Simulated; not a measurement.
# Ta3WN2: one candidate of a structure search, part 3 of 3

Where does this trial cell of Ta3WN2 go when cell and atoms are let free?

DFT PBE, scalar-relativistic, plane waves, PAW. Earlier steps stand in the parts before.

### 6 Spin check on a coarse mesh

Input file input.yaml:

```yaml
crystal:
  lattice:
    - [4.8823542771, 0.0, 0.0]
    - [-2.4411771385, 4.2282428342, 0.0]
    - [0.0, 0.0, 4.4973023476]
  atoms:
    - { symbol: Ta, position: [0.3333333333, 0.6666666667, 0.5], spin: 1.0 }
    - { symbol: Ta, position: [0.6666666667, 0.3333333333, 0.5], spin: 1.0 }
    - { symbol: Ta, position: [0.0, 0.0, 0.5], spin: 1.0 }
    - { symbol: W, position: [0.0, 0.0, 0.0] }
    - { symbol: "N", position: [0.3333333333, 0.6666666667, 0.0] }
    - { symbol: "N", position: [0.6666666667, 0.3333333333, 0.0] }
basis:
  ecutwfc: 420
kpoints:
  mp_grid: { grid: [6, 6, 4] }
hamiltonian:
  xc: pbe
scf:
  occupations: { method: gaussian, width: 0.1 }
  lower_state_search: "off"
output:
  forces: true
  stress: true
  eigenvalues: true
  populations: true
magnetization:
  spin_polarized: true
```

On the command line:

```
$ dft run input.yaml --threads 1 --pin off --max-ram 2560MiB --backend cpu --events-out ev --progress --plain --runs-dir out
```

Standard output, shortened:

```text
[...]
SCF converged after 18 iterations
Magnetization: -0.0000 μB (31.5000 up, 31.5000 down)
Absolute magnetization: 0.0000 μB (∫|ρ↑−ρ↓|, with the PAW one-centre terms)
Spin contamination: 0.0000 ħ² per cell (⟨S²⟩ above its minimum at these occupations)
[...]
        0.000000       0.000000      -0.137657
  P = ⅓ Tr σ = -0.1968 GPa (-1.968 kbar)
--- Band table (eV; the first three rows and the last of 42) ---
[...]
--- Löwdin populations: 6 sites ---
  site symbol       q [e]    m [muB]
     0     Ta     12.4958     0.0000
     1     Ta     12.4958     0.0000
     2     Ta     13.0484    -0.0000
     3      W     13.3303    -0.0000
     4      N      5.6669     0.0000
     5      N      5.6669     0.0000
  spilling = 0.004696 (of n_electrons = 63.000000)
```

Wall time 36 s (1 thread of Intel Xeon at 2.50GHz (Skylake/Cascade Lake), shared host); peak memory 0.46 GiB.

By site:

| atom | Löwdin electrons |
| --- | --- |
| Ta1 | 12.50 |
| Ta2 | 12.50 |
| Ta3 | 13.05 |
| W4 | 13.33 |
| N5 | 5.67 |
| N6 | 5.67 |

The Löwdin counts miss 0.30 of the 63 electrons, which the atomic orbitals do not span, so they are no charges.

The same cell is solved with trial moments on Ta. The largest site moment that stays is 0.00 μB and the cell's total 0.00 μB. The workflow keeps spin only above 0.25 μB on a site, so the next run goes without spin.

### 7 Final relaxation

The end of the coarse run is made exact in the group found at a tolerance of 0.06 Å and reduced to its primitive cell.

Input file input.yaml:

```yaml
crystal:
  lattice:
    - [4.8823542771, 0.0, 0.0]
    - [-2.4411771385, 4.2282428342, 0.0]
    - [0.0, 0.0, 4.4973023476]
  atoms:
    - { symbol: Ta, position: [0.3333333333, 0.6666666667, 0.5] }
    - { symbol: Ta, position: [0.6666666667, 0.3333333333, 0.5] }
    - { symbol: Ta, position: [0.0, 0.0, 0.5] }
    - { symbol: W, position: [0.0, 0.0, 0.0] }
    - { symbol: "N", position: [0.3333333333, 0.6666666667, 0.0] }
    - { symbol: "N", position: [0.6666666667, 0.3333333333, 0.0] }
basis:
  ecutwfc: 420
kpoints:
  mp_grid: { grid: [12, 12, 8] }
hamiltonian:
  xc: pbe
scf:
  occupations: { method: gaussian, width: 0.1 }
output:
  forces: true
  stress: true
  eigenvalues: true
relax:
  adjacent_minimum: "off"
  f_tol: 0.01
  max_steps: 80
  cell: { stress_tol: 0.05 }
```

On the command line:

```
$ dft run input.yaml --threads 1 --pin off --max-ram 2560MiB --backend cpu --events-out ev --progress --plain --runs-dir out
```

Standard output:

```text
Warning: RAYON_NUM_THREADS=1 ignored (pool sized by the plan → 1); use --threads N
Engine: dft, x86_64-unknown-linux-gnu
Pseudopotentials: kind: paw
Pseudopotential: Ta, paw, valence charge 13, recommended cutoff 420 eV (normal), Ta.paw
Pseudopotential: W, paw, valence charge 14, recommended cutoff 420 eV (normal), W.paw
Pseudopotential: N, paw, valence charge 5, recommended cutoff 420 eV (normal), N.paw
Functional definition: PBE
  parameter kappa = 0.804
  parameter beta = 0.06672455060314922
  exchange = pbe_x(kappa = kappa, mu = beta*pi^2/3)
  correlation = pbe_c(beta = beta)
Crystal: 6 atoms, lattice volume = 92.841 Å³
Basis set: ecut = 420 eV, 1785 PW (Γ), exchange–correlation on 72×72×64 points (8 copies of the dense FFT grid, shifted against one another)
Bands: 38, of which v1, the nominal top of the filled ones, is band 32 counted from 1 (31 counted from 0)
Symmetry: 24 space group operations
Space group: P6/mmm (ITA 191), of the structure as read, at distance tolerance 4.5e-5 Å
k-points: 95 of 1152
Non-local potential: Ta, projectors of the file, l = 0: 3, l = 1: 2, l = 2: 2, l = 3: 1
Non-local potential: W, projectors of the file, l = 0: 3, l = 1: 2, l = 2: 2, l = 3: 1
Non-local potential: N, projectors of the file, l = 0: 2, l = 1: 2, l = 2: 1
PAW form: soft (Blöchl's): semilocal exchange-correlation on the pseudo side does not see the compensation charge
PAW one-centre angular grid: Ta, 590 points (default); XC on 64 Gauss nodes
PAW one-centre angular grid: W, 590 points (default); XC on 64 Gauss nodes
PAW one-centre angular grid: N, 110 points (default); XC on 64 Gauss nodes
Initial density: superposition of atomic densities (neutral atoms: chi_scale 0, normalization atom), corrected by the library's trained network
Initial wavefunctions: pseudopotential atomic-orbital guess
Functional: x = pbe(κ = 0.804, μ = 0.2195149727645171), c = pbe(β = 0.06672455060314922)
SCF iter   1: F=—  HF=-40941.307950 eV  |F-HF|=—  |Δ(HF+E_count)|=         —  Δρ=9.47e-3  dr2=5.58e-2  ethr=1.77e-3  ⟨swp⟩=4.9  Hψ=14013  notcnv=0
preconditioner: auto → Kerker (q_TF=auto, 2.558 Å⁻¹)  [metal: Δε(μ)=0.006 eV  Ē_g=5.559 eV  σ=0.100 eV  W_gap=0.03  n_scr=20 (ndim 8)  ℏωp=21.5 eV  f_vac=0.000  D(μ)=4.85/eV (n_scr^D=46)]
SCF iter   2: F=—  HF=-40941.302112 eV  |F-HF|=—  |Δ(HF+E_count)|=   5.84e-3  Δρ=4.99e-3  dr2=1.60e-2  ethr=8.86e-5  ⟨swp⟩=1.0  Hψ=4375  notcnv=0  defer=2
SCF iter   3: F=—  HF=-40941.299919 eV  |F-HF|=—  |Δ(HF+E_count)|=   2.19e-3  Δρ=6.50e-4  dr2=5.76e-4  ethr=2.54e-5  ⟨swp⟩=2.2  Hψ=5511  notcnv=0  defer=2
SCF iter   4: F=—  HF=-40941.299836 eV  |F-HF|=—  |Δ(HF+E_count)|=   8.37e-5  Δρ=1.88e-4  dr2=3.98e-5  ethr=9.14e-7  ⟨swp⟩=2.1  Hψ=4501  notcnv=0  defer=2
SCF iter   5: F=—  HF=-40941.299818 eV  |F-HF|=—  |Δ(HF+E_count)|=   1.73e-5  Δρ=5.02e-5  dr2=3.12e-6  ethr=6.32e-8  ⟨swp⟩=2.1  Hψ=4825  notcnv=0  defer=2
SCF iter   6: F=—  HF=-40941.299818 eV  |F-HF|=—  |Δ(HF+E_count)|=   2.15e-7  Δρ=1.32e-5  dr2=1.51e-7  ethr=4.95e-9  ⟨swp⟩=2.3  Hψ=5103  notcnv=0  defer=2
SCF iter   7: F=-40941.299819 eV  HF=-40941.299819 eV  |F-HF|=6.04e-10  |Δ(HF+E_count)|=   5.12e-8  Δρ=2.30e-6  dr2=5.01e-9  ethr=1.59e-10  ⟨swp⟩=8.0  Hψ=13388  notcnv=0
SCF 1 converged in 7 iterations: F = -40941.299819 eV  dr2 = 5.01e-9
relax step   1: F+E_penalty+E_count = -40941.29981851 eV  Δ(F+E_penalty+E_count) = +0.000e0 eV  max|allowed force component| = 9.252e-17 eV/Å  Δτ_max = 0.0000 Å  P = +1.712 GPa  Ω = 92.841 Å³  (7 SCF iters, dr2 threshold 1.00e-7 eV, accepted)
Crystal: 6 atoms, lattice volume = 93.140 Å³
Basis set: ecut = 420 eV, 1797 PW (Γ), exchange–correlation on 72×72×64 points (8 copies of the dense FFT grid, shifted against one another)
Initial density: handed on by an earlier stage of this run
Initial wavefunctions: those handed on with the density
iter 1 solved again at ethr=5.02e-5 eV; its pass at ethr=3.10e-3 eV (dr2=3.16e-2 eV) is discarded
SCF iter   1: F=—  HF=-40941.322116 eV  |F-HF|=—  |Δ(HF+E_count)|=         —  Δρ=3.77e-3  dr2=3.09e-2  ethr=5.02e-5  ⟨swp⟩=1.1  Hψ=17306  notcnv=0
preconditioner: auto → Kerker (q_TF=auto, 2.556 Å⁻¹)  [metal: Δε(μ)=0.005 eV  Ē_g=5.522 eV  σ=0.100 eV  W_gap=0.03  n_scr=20 (ndim 8)  ℏωp=21.4 eV  f_vac=0.000  D(μ)=4.65/eV (n_scr^D=46)]
SCF iter   2: F=—  HF=-40941.318240 eV  |F-HF|=—  |Δ(HF+E_count)|=   3.88e-3  Δρ=1.98e-3  dr2=8.28e-3  ethr=4.90e-5  ⟨swp⟩=1.1  Hψ=3619  notcnv=0
SCF iter   3: F=—  HF=-40941.316433 eV  |F-HF|=—  |Δ(HF+E_count)|=   1.81e-3  Δρ=3.78e-4  dr2=2.29e-4  ethr=1.31e-5  ⟨swp⟩=1.6  Hψ=3876  notcnv=0
SCF iter   4: F=—  HF=-40941.316376 eV  |F-HF|=—  |Δ(HF+E_count)|=   5.71e-5  Δρ=7.74e-5  dr2=7.96e-6  ethr=3.64e-7  ⟨swp⟩=2.2  Hψ=5067  notcnv=0
iter 5 did not close the SCF: its close was put off for the readings that it lacked (scf_convergence_deferred on its scf_iter line)
SCF iter   5: F=-40941.316375 eV  HF=-40941.316375 eV  |F-HF|=2.23e-7  |Δ(HF+E_count)|=   1.77e-7  Δρ=1.90e-5  dr2=4.88e-7  ethr=1.26e-8  ⟨swp⟩=2.1  Hψ=4952  notcnv=0
SCF iter   6: F=-40941.316375 eV  HF=-40941.316375 eV  |F-HF|=1.38e-8  |Δ(HF+E_count)|=   4.13e-8  Δρ=4.77e-6  dr2=3.22e-8  ethr=7.75e-10  ⟨swp⟩=3.5  Hψ=13674  notcnv=0
SCF 2 converged in 6 iterations: F = -40941.316375 eV  dr2 = 3.22e-8
relax step   2: F+E_penalty+E_count = -40941.31637542 eV  Δ(F+E_penalty+E_count) = -1.656e-2 eV  max|allowed force component| = 2.190e-16 eV/Å  Δτ_max = 0.0000 Å  P = -0.376 GPa  Ω = 93.140 Å³  energy of the carried Pulay correction = -5.552e-4 eV  (6 SCF iters, dr2 threshold 6.00e-7 eV, accepted)
Crystal: 6 atoms, lattice volume = 92.902 Å³
Basis set: ecut = 420 eV, 1773 PW (Γ), exchange–correlation on 72×72×64 points (8 copies of the dense FFT grid, shifted against one another)
iter 1 solved again at ethr=1.09e-6 eV; its pass at ethr=3.10e-3 eV (dr2=6.87e-4 eV) is discarded
SCF iter   1: F=—  HF=-40941.317198 eV  |F-HF|=—  |Δ(HF+E_count)|=         —  Δρ=5.44e-4  dr2=7.09e-4  ethr=1.09e-6  ⟨swp⟩=2.2  Hψ=16838  notcnv=0
preconditioner: auto → Kerker (q_TF=auto, 2.557 Å⁻¹)  [metal: Δε(μ)=0.003 eV  Ē_g=5.544 eV  σ=0.100 eV  W_gap=0.02  n_scr=20 (ndim 8)  ℏωp=21.4 eV  f_vac=0.000  D(μ)=4.86/eV (n_scr^D=46)]
SCF iter   2: F=—  HF=-40941.317112 eV  |F-HF|=—  |Δ(HF+E_count)|=   8.56e-5  Δρ=2.60e-4  dr2=1.60e-4  ethr=1.09e-6  ⟨swp⟩=1.4  Hψ=3666  notcnv=0
SCF iter   3: F=—  HF=-40941.317070 eV  |F-HF|=—  |Δ(HF+E_count)|=   4.26e-5  Δρ=6.76e-5  dr2=1.11e-5  ethr=2.54e-7  ⟨swp⟩=2.0  Hψ=3961  notcnv=0
iter 4 did not close the SCF: its close was put off for the readings that it lacked (scf_convergence_deferred on its scf_iter line)
SCF iter   4: F=-40941.317066 eV  HF=-40941.317066 eV  |F-HF|=2.51e-7  |Δ(HF+E_count)|=   3.10e-6  Δρ=2.08e-5  dr2=4.91e-7  ethr=1.77e-8  ⟨swp⟩=2.0  Hψ=4507  notcnv=0
iter 5 did not close the SCF: its close was put off for the readings that it lacked (scf_convergence_deferred on its scf_iter line)
SCF iter   5: F=-40941.317066 eV  HF=-40941.317066 eV  |F-HF|=6.61e-9  |Δ(HF+E_count)|=   3.23e-8  Δρ=4.72e-6  dr2=2.47e-8  ethr=7.79e-10  ⟨swp⟩=2.0  Hψ=4817  notcnv=0
SCF iter   6: F=-40941.317066 eV  HF=-40941.317066 eV  |F-HF|=3.13e-10  |Δ(HF+E_count)|=   1.86e-9  Δρ=1.26e-6  dr2=1.28e-9  ethr=3.92e-11  ⟨swp⟩=1.9  Hψ=11259  notcnv=0
the search or the solves at the SCF's close seem to have found levels that the self-consistency loop had missed (the run counts 1). By its estimate they hold under 1e-12 electrons; where the run keeps them, the occupations were computed again with them
SCF 3 converged in 6 iterations: F = -40941.317066 eV  dr2 = 1.28e-9
relax step   3: F+E_penalty+E_count = -40941.31706638 eV  Δ(F+E_penalty+E_count) = -6.910e-4 eV  max|allowed force component| = 1.415e-16 eV/Å  Δτ_max = 0.0000 Å  P = +0.188 GPa  Ω = 92.902 Å³  energy of the carried Pulay correction = -1.922e-4 eV  (6 SCF iters, dr2 threshold 6.00e-7 eV, accepted)
Crystal: 6 atoms, lattice volume = 93.025 Å³
iter 1 solved again at ethr=9.18e-7 eV; its pass at ethr=3.10e-3 eV (dr2=5.78e-4 eV) is discarded
SCF iter   1: F=—  HF=-40941.317053 eV  |F-HF|=—  |Δ(HF+E_count)|=         —  Δρ=4.24e-4  dr2=5.89e-4  ethr=9.18e-7  ⟨swp⟩=2.0  Hψ=16838  notcnv=0
preconditioner: auto → Kerker (q_TF=auto, 2.557 Å⁻¹)  [metal: Δε(μ)=0.007 eV  Ē_g=5.541 eV  σ=0.100 eV  W_gap=0.04  n_scr=20 (ndim 8)  ℏωp=21.4 eV  f_vac=0.000  D(μ)=4.93/eV (n_scr^D=46)]
SCF iter   2: F=—  HF=-40941.317005 eV  |F-HF|=—  |Δ(HF+E_count)|=   4.86e-5  Δρ=1.76e-4  dr2=1.14e-4  ethr=9.18e-7  ⟨swp⟩=1.1  Hψ=3615  notcnv=0
SCF iter   3: F=—  HF=-40941.316980 eV  |F-HF|=—  |Δ(HF+E_count)|=   2.52e-5  Δρ=4.06e-5  dr2=4.89e-6  ethr=1.80e-7  ⟨swp⟩=1.2  Hψ=3629  notcnv=0
SCF iter   4: F=—  HF=-40941.316978 eV  |F-HF|=—  |Δ(HF+E_count)|=   1.13e-6  Δρ=1.46e-5  dr2=2.00e-7  ethr=7.77e-9  ⟨swp⟩=2.0  Hψ=4302  notcnv=0
iter 5 did not close the SCF: its close was put off for the readings that it lacked (scf_convergence_deferred on its scf_iter line)
SCF iter   5: F=-40941.316978 eV  HF=-40941.316978 eV  |F-HF|=1.44e-8  |Δ(HF+E_count)|=   3.49e-8  Δρ=4.08e-6  dr2=2.62e-8  ethr=3.18e-10  ⟨swp⟩=2.0  Hψ=5050  notcnv=0
SCF iter   6: F=-40941.316978 eV  HF=-40941.316978 eV  |F-HF|=3.42e-10  |Δ(HF+E_count)|=  3.78e-10  Δρ=8.83e-7  dr2=8.41e-10  ethr=4.15e-11  ⟨swp⟩=2.2  Hψ=11092  notcnv=0
SCF 4 converged in 6 iterations: F = -40941.316978 eV  dr2 = 8.41e-10
relax step   4: F+E_penalty+E_count = -40941.31697846 eV  Δ(F+E_penalty+E_count) = +8.792e-5 eV  max|allowed force component| = 7.401e-17 eV/Å  Δτ_max = 0.0000 Å  P = +0.001 GPa  Ω = 93.025 Å³  energy of the carried Pulay correction = -3.712e-4 eV  (6 SCF iters, dr2 threshold 1.34e-7 eV, accepted)
Initial wavefunctions: pseudopotential atomic-orbital guess (no wavefunctions were taken with the density)
iter 1 solved again at ethr=5.81e-8 eV; its pass at ethr=3.10e-3 eV (dr2=3.66e-5 eV) is discarded
SCF iter   1: F=—  HF=-40941.317414 eV  |F-HF|=—  |Δ(HF+E_count)|=         —  Δρ=1.35e-4  dr2=4.94e-7  ethr=5.81e-8  ⟨swp⟩=3.3  Hψ=23578  notcnv=0
preconditioner: auto → Kerker (q_TF=auto, 2.557 Å⁻¹)  [metal: Δε(μ)=0.006 eV  Ē_g=5.540 eV  σ=0.100 eV  W_gap=0.04  n_scr=20 (ndim 8)  ℏωp=21.4 eV  f_vac=0.000  D(μ)=4.90/eV (n_scr^D=46)]
SCF iter   2: F=—  HF=-40941.317452 eV  |F-HF|=—  |Δ(HF+E_count)|=   3.84e-5  Δρ=6.87e-5  dr2=1.26e-7  ethr=7.83e-10  ⟨swp⟩=2.0  Hψ=6448  notcnv=0
SCF iter   3: F=—  HF=-40941.317466 eV  |F-HF|=—  |Δ(HF+E_count)|=   1.38e-5  Δρ=4.08e-6  dr2=1.12e-9  ethr=2.00e-10  ⟨swp⟩=2.0  Hψ=4637  notcnv=0
SCF iter   4: F=—  HF=-40941.317466 eV  |F-HF|=—  |Δ(HF+E_count)|=   3.68e-8  Δρ=6.53e-7  dr2=1.31e-10  ethr=1.77e-12  ⟨swp⟩=2.0  Hψ=5014  notcnv=0
iter 5 did not close the SCF: its close was put off for the readings that it lacked (scf_convergence_deferred on its scf_iter line)
SCF iter   5: F=-40941.317466 eV  HF=-40941.317466 eV  |F-HF|=1.46e-11  |Δ(HF+E_count)|=  4.66e-10  Δρ=9.77e-8  dr2=5.52e-12  ethr=1.00e-12  ⟨swp⟩=1.2  Hψ=3627  notcnv=0
SCF iter   6: F=-40941.317466 eV  HF=-40941.317466 eV  |F-HF|=1.46e-11  |Δ(HF+E_count)|=    0.00e0  Δρ=2.51e-8  dr2=3.97e-13  ethr=1.00e-12  ⟨swp⟩=3.0  Hψ=11152  notcnv=0
SCF 5 converged in 6 iterations: F = -40941.317466 eV  dr2 = 3.97e-13
relax step   5: F+E_penalty+E_count = -40941.31746586 eV  Δ(F+E_penalty+E_count) = -4.874e-4 eV  max|allowed force component| = 1.110e-16 eV/Å  Δτ_max = 0.0000 Å  P = +0.007 GPa  Ω = 93.025 Å³  stress off target by 2.35e-2 GPa  SCF on the basis re-selected at this cell (its energy is not comparable with the rows above)  (6 SCF iters)
basis re-selected at this cell: Δ(F+E_penalty+E_count) = -4.874e-4 eV, ΔP = +0.006 GPa vs the last step (what re-selecting the basis moved, of the pressure what is left beyond the Pulay correction that the steps carried, after the strain that the cell walked since its last selection, with what the two solves' SCF thresholds leave and, on support functions, any second-order correction that the steps lacked; it is no measure of the basis error at this ecutwfc). This SCF's stress stands 2.35e-2 GPa from its target on what of the cell is left free (relax.cell.stress_tol is 5.00e-2 GPa) and its largest allowed force component is 1.11e-16 eV/Å (relax.f_tol is 1.00e-2 eV/Å): within both
SCF converged after 6 iterations
Free energy (F): -40941.317466 eV
Harris-Foulkes:  -40941.317466 eV  (|F-HF|=1.46e-11)
Internal energy: -40941.292980 eV  (E = F + TS)
E sigma→0 (E₀):  -40941.305223 eV
Entropy (-TS):   -0.024486 eV (-4.081 meV/atom)
Fermi energy:    15.980885 eV
--- Per-component energies (eV) ---
  E_band       = -533.667897
  E_kinetic    = 1794.673622
  E_local      = -3163.821169  (includes V_loc(G=0)·N_el)
  E_nonlocal   = 144.786094
  E_hartree    = 1093.891291
  E_xc         = -1035.960400
  E_vxc        = -995.058889  (∫ρ·V_xc dr)
  E_paw        = -34006.967242  (= ΣΔE_a)
  E_vpaw       = -502.030722  (= ΣTr[D̂ρ^β])
  E_aug_tail   = 0.000586  (compensation charges beyond the density's cutoff)
  E_ewald      = -5767.895762
  E_smearing   = -0.024486  (= −TS)
  E_closure    = 0.000000  (closes the sum)
  Σ components = -40941.317466   (vs F -40941.317466, Δ=0.00e0)
--- Forces (eV/Å), atoms counted from 1 ---
  atom   1  Ta     0.00000000    -0.00000000     0.00000000
  atom   2  Ta    -0.00000000     0.00000000     0.00000000
  atom   3  Ta     0.00000000    -0.00000000     0.00000000
  atom   4  W      0.00000000     0.00000000     0.00000000
  atom   5  N     -0.00000000    -0.00000000     0.00000000
  atom   6  N     -0.00000000     0.00000000     0.00000000
  max |Σ_I F_I| component: 3.70e-17 eV/Å
--- Stress (GPa, compression-positive) ---
       -0.000865      -0.000000       0.000000
       -0.000000      -0.000865       0.000000
        0.000000       0.000000       0.023535
  P = ⅓ Tr σ = 0.0073 GPa (0.073 kbar)
--- Band table (eV; the first three rows and the last of 95) ---
  k-point 0: bands = ["-58.8168", "-52.0419", "-51.9429", "-51.0059", "-23.8307", "-23.0958", "-23.0958", "-18.8067", "-18.8067", "-18.6627", "-18.5055", "-18.4368", "-18.4368", "-17.3891", "-17.3891", "-17.1923", "1.5257", "3.1471", "9.5663", "11.2371", "11.6473", "11.6473", "11.8676", "11.8676", "12.9306", "14.0406", "14.0406", "14.5475", "15.3648", "15.3648", "16.1882", "16.1882", "16.2460", "16.2460", "16.5048", "16.5048", "17.3732", "18.2157"]
  k-point 1: bands = ["-58.8157", "-52.0419", "-51.9429", "-51.0086", "-23.7462", "-23.0944", "-23.0944", "-18.8066", "-18.8066", "-18.6657", "-18.5069", "-18.4382", "-18.4382", "-17.3919", "-17.3919", "-17.3435", "1.6087", "3.2219", "9.5832", "11.5623", "11.5623", "11.6211", "12.0218", "12.0218", "12.6105", "14.0050", "14.0050", "14.0668", "15.3628", "15.3628", "16.2170", "16.2170", "16.3077", "16.3077", "16.6293", "16.6293", "17.1566", "18.1576"]
  k-point 2: bands = ["-58.8129", "-52.0419", "-51.9429", "-51.0152", "-23.5267", "-23.0910", "-23.0910", "-18.8063", "-18.8063", "-18.6748", "-18.5103", "-18.4418", "-18.4418", "-17.7184", "-17.3987", "-17.3987", "1.8215", "3.4130", "9.4617", "11.3753", "11.3753", "12.0394", "12.4405", "12.4405", "12.8405", "13.1079", "13.9165", "13.9165", "15.3859", "15.3859", "16.2058", "16.2058", "16.4508", "16.4508", "16.6830", "17.0239", "17.0239", "18.0484"]
  k-point 94: bands = ["-58.8091", "-51.9905", "-51.9905", "-51.0295", "-23.1669", "-23.0876", "-23.0876", "-18.8828", "-18.6564", "-18.6564", "-18.5936", "-18.5936", "-18.3074", "-18.0989", "-17.5117", "-17.5117", "2.9132", "2.9132", "10.2785", "10.7518", "10.7518", "12.1536", "12.3476", "12.3476", "12.7066", "12.7066", "14.4696", "14.4696", "15.2386", "15.6347", "15.6347", "16.0825", "16.1905", "16.7555", "16.7555", "17.9189", "18.0380", "18.0380"]
--- Relaxed structure (4 steps of the walk, 4 accepted, 1 SCFs on fresh bases) ---
  F+E_penalty+E_count = -40941.31746586 eV   max|allowed force component| = 1.110e-16 eV/Å   (the final SCF, on the basis selected at the relaxed cell)
  cell:  # Å, volume = 93.0248 Å³
    - [4.864052031488329, -2.8759288458096596e-11, 0.0]
    - [-2.4320260157192584, 4.21239262461258, 0.0]
    - [0.0, 0.0, 4.540167183197166]
  atoms:
    - { symbol: Ta, position: [0.33333333333333326, 0.6666666666666665, 0.49999999999999994] }
    - { symbol: Ta, position: [0.6666666666666666, 0.33333333333333326, 0.49999999999999994] }
    - { symbol: Ta, position: [2.35523887569128e-35, -1.6448315042402495e-35, 0.49999999999999994] }
    - { symbol: W, position: [5.466305733824991e-35, 6.326275016743765e-36, 0.0] }
    - { symbol: N, position: [0.33333333333333326, 0.6666666666666665, 0.0] }
    - { symbol: N, position: [0.6666666666666666, 0.33333333333333326, 0.0] }
```

Run time: 3 min. Hardware: 1 thread of Intel Xeon at 2.50GHz (Skylake/Cascade Lake), shared host; peak memory 0.58 GiB.

Step by step:

| step | energy from step 1 (eV/cell) | largest force component (eV/Å) | pressure (GPa) | volume (Å³) |
| --- | --- | --- | --- | --- |
| 1 | 0.0000 | 0.0000 | 1.71 | 92.84 |
| 2 | -0.0166 | 0.0000 | -0.38 | 93.14 |
| 3 | -0.0172 | 0.0000 | 0.19 | 92.90 |
| 4 | -0.0172 | 0.0000 | 0.00 | 93.02 |
| 5 | -0.0176 | 0.0000 | 0.01 | 93.02 |

Step 1 is the start. Step 5 repeats the geometry before it on a plane-wave basis chosen anew for that cell, so its energy need not be comparable with the rows above.

|  | before | after | change |
| --- | --- | --- | --- |
| a (Å) | 4.882 | 4.864 | -0.4 % |
| b (Å) | 4.882 | 4.864 | -0.4 % |
| c (Å) | 4.497 | 4.540 | +1.0 % |
| volume (Å³/atom) | 15.47 | 15.50 | +0.2 % |
| shortest distance (Å) | 2.249 | 2.270 | +1.0 % |
| space group (0.01 Å) | P6/mmm | P6/mmm | same |

Forces and stress were held to the start's 24 operations: a distortion of lower symmetry was not tested.

### 8 Summary of results

The summary covers parts 1 to 3. Changes of volume or cell count from the first structure of part 1.

| quantity | value |
| --- | --- |
| symmetry at the end (tolerance 0.05 Å) | space group P6/mmm (No. 191) |
| conventional cell | a = 4.864 Å, b = 4.864 Å, c = 4.540 Å, α = 90.00°, β = 90.00°, γ = 120.00° |
| volume | 15.50 Å³/atom |
| energy over the elements (uncorrected; H, N, O, F and Cl as molecules) | +1.38 eV/atom |
| gap on the mesh | none (metal) |

The space group P6/mmm (No. 191) is kept, and the volume per atom shrinks by 50.9 % from the first guess. With a positive formation energy it can't be a ground state. No finished test with a distortion of lower symmetry is shown, so the end may be a saddle point. The runs treat Ta, W without spin-orbit coupling. A spin-polarised run here lost its starting moments, which speaks against magnetism, though one start doesn't rule it out. Other magnetic orders were not searched.
